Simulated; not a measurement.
# Ti(OMe)Cl3 (CH3Cl3OTi): geometry optimisation

The task: find the minimum of Ti(OMe)Cl3 (CH3Cl3OTi) nearest to the start.

The runs use an electronic-structure code; RKS PBE0-D4/def2-SVP.

### 1 Where the work starts

9 atoms, charge 0, spin multiplicity 1.

Atoms are counted from 1 here; the program's logs count them from 0.

Bond lengths: Ti1–O2 1.732 Å, Ti1–Cl7 2.197 Å, Ti1–Cl8 2.197 Å, Ti1–Cl9 2.197 Å, O2–C3 1.398 Å, C3–H4 1.111 Å, C3–H5 1.111 Å, C3–H6 1.111 Å. Angles: O2–Ti1–Cl7 108.4°, O2–Ti1–Cl8 108.4°, O2–Ti1–Cl9 108.3°, Cl7–Ti1–Cl8 110.6°, Cl7–Ti1–Cl9 110.5°, Cl8–Ti1–Cl9 110.5°, Ti1–O2–C3 179.5°, O2–C3–H4 109.9°, O2–C3–H5 109.9°, O2–C3–H6 109.9°, H4–C3–H5 109.0°, H4–C3–H6 109.0°, H5–C3–H6 109.0°.

As a file:

```
Ti   -0.2985    0.4810   -1.3662
O     0.0502   -0.0740    0.2365
C     0.3330   -0.5348    1.5261
H    -0.0907   -1.5525    1.6663
H    -0.1131    0.1499    2.2793
H     1.4327   -0.5760    1.6811
Cl    1.6038    0.7978   -2.4185
Cl   -1.4222    2.3631   -1.2204
Cl   -1.4951   -1.0544   -2.3842
```

### 2 Relaxation

input.yaml

```yaml
crystal:
  periodic: [false, false, false]
  atoms:
    - { symbol: Ti, position_ang: [-0.298457, 0.481009, -1.366243] }
    - { symbol: O, position_ang: [0.050215, -0.074049, 0.236538] }
    - { symbol: C, position_ang: [0.332996, -0.534792, 1.52615] }
    - { symbol: H, position_ang: [-0.090747, -1.552516, 1.666326] }
    - { symbol: H, position_ang: [-0.1131, 0.149863, 2.279269] }
    - { symbol: H, position_ang: [1.432659, -0.57605, 1.681063] }
    - { symbol: Cl, position_ang: [1.603794, 0.797848, -2.418467] }
    - { symbol: Cl, position_ang: [-1.422211, 2.363135, -1.220413] }
    - { symbol: Cl, position_ang: [-1.495149, -1.054429, -2.384215] }
basis:
  gaussian: { orbitals: def2-SVP }
hamiltonian:
  xc: pbe0
  dispersion: d4
output:
  forces: true
relax:
  f_tol: 0.003
  max_steps: 120
```

Launch:

```
$ dft run input.yaml --threads 1 --pin off --max-ram 2560MiB --backend cpu --events-out ev --progress --plain --runs-dir out
```

The log of the run:

```text
Warning: RAYON_NUM_THREADS=1 ignored (pool sized by the plan → 1); use --threads N
The last accepted step is kept in <dir> (removed where the run ends without a failure and the disk answers)
Engine: dft, aarch64-unknown-linux-gnu
Functional definition: PBE0
  parameter a = 0.25
  parameter kappa = 0.804
  parameter beta = 0.06672455060314922
  exchange = (1 - a)*pbe_x(kappa = kappa, mu = beta*pi^2/3) + a*exact_x
  correlation = pbe_c(beta = beta)
1385 factors; integrals over basis functions are off by at most 3.6e-4 eV
mean field evaluation 1: about -63778.2475 eV, gradient 5.4e1 eV
mean field evaluation 2: about -63563.4564 eV, gradient 3.5e2 eV
mean field evaluation 4: about -63783.9710 eV, gradient 1.8e1 eV
mean field evaluation 8: about -63784.7731 eV, gradient 2.7e-1 eV
mean field evaluation 16: about -63784.7733 eV, gradient 3.4e-5 eV
mean field -63784.77333989 eV, -2344.0471853686 hartree, gradient 3.4e-5 eV, S^2 0.000000; 0 other end points of the search recorded, 0 dependent functions left out
the calculation of the forces begins
reference -63784.77341531 eV, -2344.0471881405 hartree; 45, 45 occupied and 83, 83 virtual orbitals, 1385 factors
relax step   1: F+E_penalty+E_count = -63785.02312997 eV  Δ(F+E_penalty+E_count) = +0.000e0 eV  max|allowed force component| = 5.545e-1 eV/Å  Δτ_max = 0.0000 Å  (30 SCF iters, accepted)
these checks for a lower state are left out or cut short: starts, cluster_reference, orbital_swaps, neighbouring_geometries, increment
1385 factors; integrals over basis functions are off by at most 3.5e-4 eV
mean field -63784.79390371 eV, -2344.0479410750 hartree, gradient 1.1e-5 eV, S^2 0.000000; 0 other end points of the search recorded, 0 dependent functions left out
the calculation of the forces begins
reference -63784.79397905 eV, -2344.0479438440 hartree; 45, 45 occupied and 83, 83 virtual orbitals, 1385 factors
relax step   2: F+E_penalty+E_count = -63785.04634251 eV  Δ(F+E_penalty+E_count) = -2.321e-2 eV  max|allowed force component| = 2.468e-1 eV/Å  Δτ_max = 0.0227 Å  (35 SCF iters, accepted)
these checks for a lower state are left out or cut short: starts, cluster_reference, orbital_swaps, neighbouring_geometries, increment
1385 factors; integrals over basis functions are off by at most 3.4e-4 eV
mean field -63784.79495640 eV, -2344.0479797609 hartree, gradient 8.1e-6 eV, S^2 0.000000; 0 other end points of the search recorded, 0 dependent functions left out
the calculation of the forces begins
reference -63784.79503175 eV, -2344.0479825298 hartree; 45, 45 occupied and 83, 83 virtual orbitals, 1385 factors
relax step   3: F+E_penalty+E_count = -63785.04781840 eV  Δ(F+E_penalty+E_count) = -1.476e-3 eV  max|allowed force component| = 2.545e-2 eV/Å  Δτ_max = 0.0058 Å  (29 SCF iters, accepted)
these checks for a lower state are left out or cut short: starts, cluster_reference, orbital_swaps, neighbouring_geometries, increment
1385 factors; integrals over basis functions are off by at most 3.4e-4 eV
mean field evaluation 32: about -63784.7949 eV, gradient 1.6e-1 eV
mean field -63784.79498870 eV, -2344.0479809479 hartree, gradient 2.4e-5 eV, S^2 0.000000; 0 other end points of the search recorded, 0 dependent functions left out
the calculation of the forces begins
reference -63784.79506405 eV, -2344.0479837167 hartree; 45, 45 occupied and 83, 83 virtual orbitals, 1385 factors
relax step   4: F+E_penalty+E_count = -63785.04787272 eV  Δ(F+E_penalty+E_count) = -5.432e-5 eV  max|allowed force component| = 3.398e-3 eV/Å  Δτ_max = 0.0029 Å  (27 SCF iters, accepted)
these checks for a lower state are left out or cut short: starts, cluster_reference, orbital_swaps, neighbouring_geometries, increment
1385 factors; integrals over basis functions are off by at most 3.4e-4 eV
mean field -63784.79486746 eV, -2344.0479764924 hartree, gradient 1.3e-5 eV, S^2 0.000000; 0 other end points of the search recorded, 0 dependent functions left out
the calculation of the forces begins
reference -63784.79494280 eV, -2344.0479792611 hartree; 45, 45 occupied and 83, 83 virtual orbitals, 1385 factors
relax step   5: F+E_penalty+E_count = -63785.04777354 eV  Δ(F+E_penalty+E_count) = +9.918e-5 eV  max|allowed force component| = 7.889e-2 eV/Å  Δτ_max = 0.0039 Å  (28 SCF iters, rejected (line search))
these checks for a lower state are left out or cut short: starts, cluster_reference, orbital_swaps, neighbouring_geometries, increment
1385 factors; integrals over basis functions are off by at most 3.4e-4 eV
mean field -63784.79499228 eV, -2344.0479810793 hartree, gradient 2.4e-5 eV, S^2 0.000000; 0 other end points of the search recorded, 0 dependent functions left out
the calculation of the forces begins
reference -63784.79506762 eV, -2344.0479838480 hartree; 45, 45 occupied and 83, 83 virtual orbitals, 1385 factors
relax step   6: F+E_penalty+E_count = -63785.04787977 eV  Δ(F+E_penalty+E_count) = -7.047e-6 eV  max|allowed force component| = 1.579e-3 eV/Å  Δτ_max = 0.0019 Å  (25 SCF iters, accepted)
these checks for a lower state are left out or cut short: starts, cluster_reference, orbital_swaps, neighbouring_geometries, increment
1385 factors; integrals over basis functions are off by at most 3.4e-4 eV
mean field -63784.79499487 eV, -2344.0479811746 hartree, gradient 1.9e-5 eV, S^2 0.000000; 0 other end points of the search recorded, 0 dependent functions left out
the calculation of the forces begins
reference -63784.79507021 eV, -2344.0479839432 hartree; 45, 45 occupied and 83, 83 virtual orbitals, 1385 factors
relax step   7: F+E_penalty+E_count = -63785.04788360 eV  Δ(F+E_penalty+E_count) = -3.833e-6 eV  max|allowed force component| = 2.708e-3 eV/Å  Δτ_max = 0.0027 Å  (26 SCF iters, accepted)
these checks for a lower state are left out or cut short: starts, cluster_reference, orbital_swaps, neighbouring_geometries, increment
1385 factors; integrals over basis functions are off by at most 3.4e-4 eV
mean field -63784.79500346 eV, -2344.0479814901 hartree, gradient 1.2e-5 eV, S^2 0.000000; 0 other end points of the search recorded, 0 dependent functions left out
the calculation of the forces begins
reference -63784.79507879 eV, -2344.0479842587 hartree; 45, 45 occupied and 83, 83 virtual orbitals, 1385 factors
relax step   8: F+E_penalty+E_count = -63785.04789421 eV  Δ(F+E_penalty+E_count) = -1.061e-5 eV  max|allowed force component| = 4.994e-3 eV/Å  Δτ_max = 0.0121 Å  (28 SCF iters, accepted)
these checks for a lower state are left out or cut short: starts, cluster_reference, orbital_swaps, neighbouring_geometries, increment
1385 factors; integrals over basis functions are off by at most 3.4e-4 eV
mean field evaluation 64: about -63784.7950 eV, gradient 3.1e-4 eV
mean field -63784.79500885 eV, -2344.0479816883 hartree, gradient 2.4e-5 eV, S^2 0.000000; 0 other end points of the search recorded, 0 dependent functions left out
the calculation of the forces begins
reference -63784.79508418 eV, -2344.0479844568 hartree; 45, 45 occupied and 83, 83 virtual orbitals, 1385 factors
relax step   9: F+E_penalty+E_count = -63785.04789802 eV  Δ(F+E_penalty+E_count) = -3.805e-6 eV  max|allowed force component| = 5.071e-3 eV/Å  Δτ_max = 0.0058 Å  (27 SCF iters, accepted)
these checks for a lower state are left out or cut short: starts, cluster_reference, orbital_swaps, neighbouring_geometries, increment
1385 factors; integrals over basis functions are off by at most 3.4e-4 eV
mean field -63784.79501351 eV, -2344.0479818596 hartree, gradient 1.9e-5 eV, S^2 0.000000; 0 other end points of the search recorded, 0 dependent functions left out
the calculation of the forces begins
reference -63784.79508885 eV, -2344.0479846283 hartree; 45, 45 occupied and 83, 83 virtual orbitals, 1385 factors
relax step  10: F+E_penalty+E_count = -63785.04789925 eV  Δ(F+E_penalty+E_count) = -1.230e-6 eV  max|allowed force component| = 5.508e-3 eV/Å  Δτ_max = 0.0072 Å  (27 SCF iters, accepted)
these checks for a lower state are left out or cut short: starts, cluster_reference, orbital_swaps, neighbouring_geometries, increment
1385 factors; integrals over basis functions are off by at most 3.4e-4 eV
mean field -63784.79501485 eV, -2344.0479819088 hartree, gradient 6.8e-5 eV, S^2 0.000000; 0 other end points of the search recorded, 0 dependent functions left out
the calculation of the forces begins
reference -63784.79509019 eV, -2344.0479846774 hartree; 45, 45 occupied and 83, 83 virtual orbitals, 1385 factors
relax step  11: F+E_penalty+E_count = -63785.04790143 eV  Δ(F+E_penalty+E_count) = -2.181e-6 eV  max|allowed force component| = 3.387e-3 eV/Å  Δτ_max = 0.0017 Å  (23 SCF iters, accepted)
these checks for a lower state are left out or cut short: starts, cluster_reference, orbital_swaps, neighbouring_geometries, increment
1385 factors; integrals over basis functions are off by at most 3.4e-4 eV
mean field -63784.79501471 eV, -2344.0479819036 hartree, gradient 2.1e-5 eV, S^2 0.000000; 0 other end points of the search recorded, 0 dependent functions left out
the calculation of the forces begins
reference -63784.79509004 eV, -2344.0479846722 hartree; 45, 45 occupied and 83, 83 virtual orbitals, 1385 factors
relax step  12: F+E_penalty+E_count = -63785.04790192 eV  Δ(F+E_penalty+E_count) = -4.893e-7 eV  max|allowed force component| = 2.079e-3 eV/Å  Δτ_max = 0.0004 Å  (22 SCF iters, accepted)
1385 factors; integrals over basis functions are off by at most 3.4e-4 eV
mean field evaluation 96: about -63784.7950 eV, gradient 2.2e-4 eV
mean field -63784.79501471 eV, -2344.0479819035 hartree, gradient 2.1e-5 eV, S^2 0.000000; 1 other end points of the search recorded, 0 dependent functions left out
the calculation of the forces begins
reference -63784.79509004 eV, -2344.0479846722 hartree; 45, 45 occupied and 83, 83 virtual orbitals, 1385 factors
Total energy: -63785.04797726 eV, -2344.0572781058 hartree
Atom 0 at    -0.294793     0.474263    -1.350328 Å, force     0.000109     0.000067     0.000410 eV/Å
Atom 1 at     0.049348    -0.075515     0.230112 Å, force     0.000004    -0.000868    -0.000643 eV/Å
Atom 2 at     0.330133    -0.530039     1.513335 Å, force     0.000190    -0.000132     0.002079 eV/Å
Atom 3 at    -0.116449    -1.526053     1.661136 Å, force     0.000736     0.001660    -0.000327 eV/Å
Atom 4 at    -0.088380     0.168482     2.255104 Å, force     0.000654    -0.001093    -0.001290 eV/Å
Atom 5 at     1.420577    -0.597273     1.653748 Å, force    -0.001618     0.000133    -0.000268 eV/Å
Atom 6 at     1.592820     0.804695    -2.390746 Å, force     0.000033     0.000133     0.000033 eV/Å
Atom 7 at    -1.422469     2.334803    -1.203167 Å, force     0.000002     0.000106    -0.000003 eV/Å
Atom 8 at    -1.470786    -1.053346    -2.369185 Å, force    -0.000111    -0.000007     0.000010 eV/Å
Dipole moment:     0.161139    -0.259189     0.738186 e Å
```

Wall time 2.7 min (1 thread of Arm Neoverse V1, shared host); peak memory 0.37 GiB.

Relaxation path:

| step | energy from step 1 (eV) | largest force component (eV/Å) |
| --- | --- | --- |
| 1 | 0.0000 | 0.5545 |
| 2 | -0.0232 | 0.2468 |
| 3 | -0.0247 | 0.0255 |
| 4 | -0.0247 | 0.0034 |
| 5 | -0.0246 | 0.0789 |
| 6 | -0.0247 | 0.0016 |
| 7 | -0.0248 | 0.0027 |
| 8 | -0.0248 | 0.0050 |
| 9 | -0.0248 | 0.0051 |
| 10 | -0.0248 | 0.0055 |
| 11 | -0.0248 | 0.0034 |
| 12 | -0.0248 | 0.0021 |

Bond lengths before and after, largest changes first:

| bond | before (Å) | after (Å) | change (Å) |
| --- | --- | --- | --- |
| Ti1–O2 | 1.732 | 1.708 | -0.023 |
| Ti1–Cl8 | 2.197 | 2.181 | -0.016 |
| Ti1–Cl7 | 2.197 | 2.181 | -0.016 |
| Ti1–Cl9 | 2.197 | 2.181 | -0.016 |
| C3–H6 | 1.111 | 1.102 | -0.010 |
| C3–H4 | 1.111 | 1.102 | -0.010 |
| C3–H5 | 1.111 | 1.102 | -0.010 |
| O2–C3 | 1.398 | 1.390 | -0.008 |

### 3 Summary of results

```
             quantity      value
        energy gained  0.0248 eV
root mean square move    0.029 Å
        dipole moment     3.84 D
```

Bond lengths: Ti1–O2 1.708 Å, Ti1–Cl7 2.181 Å, Ti1–Cl8 2.181 Å, Ti1–Cl9 2.181 Å, O2–C3 1.390 Å, C3–H4 1.102 Å, C3–H5 1.102 Å, C3–H6 1.102 Å. Angles: O2–Ti1–Cl7 108.4°, O2–Ti1–Cl8 108.4°, O2–Ti1–Cl9 108.4°, Cl7–Ti1–Cl8 110.5°, Cl7–Ti1–Cl9 110.5°, Cl8–Ti1–Cl9 110.5°, Ti1–O2–C3 179.7°, O2–C3–H4 109.7°, O2–C3–H5 109.7°, O2–C3–H6 109.7°, H4–C3–H5 109.2°, H4–C3–H6 109.2°, H5–C3–H6 109.2°. No frequencies were computed here.
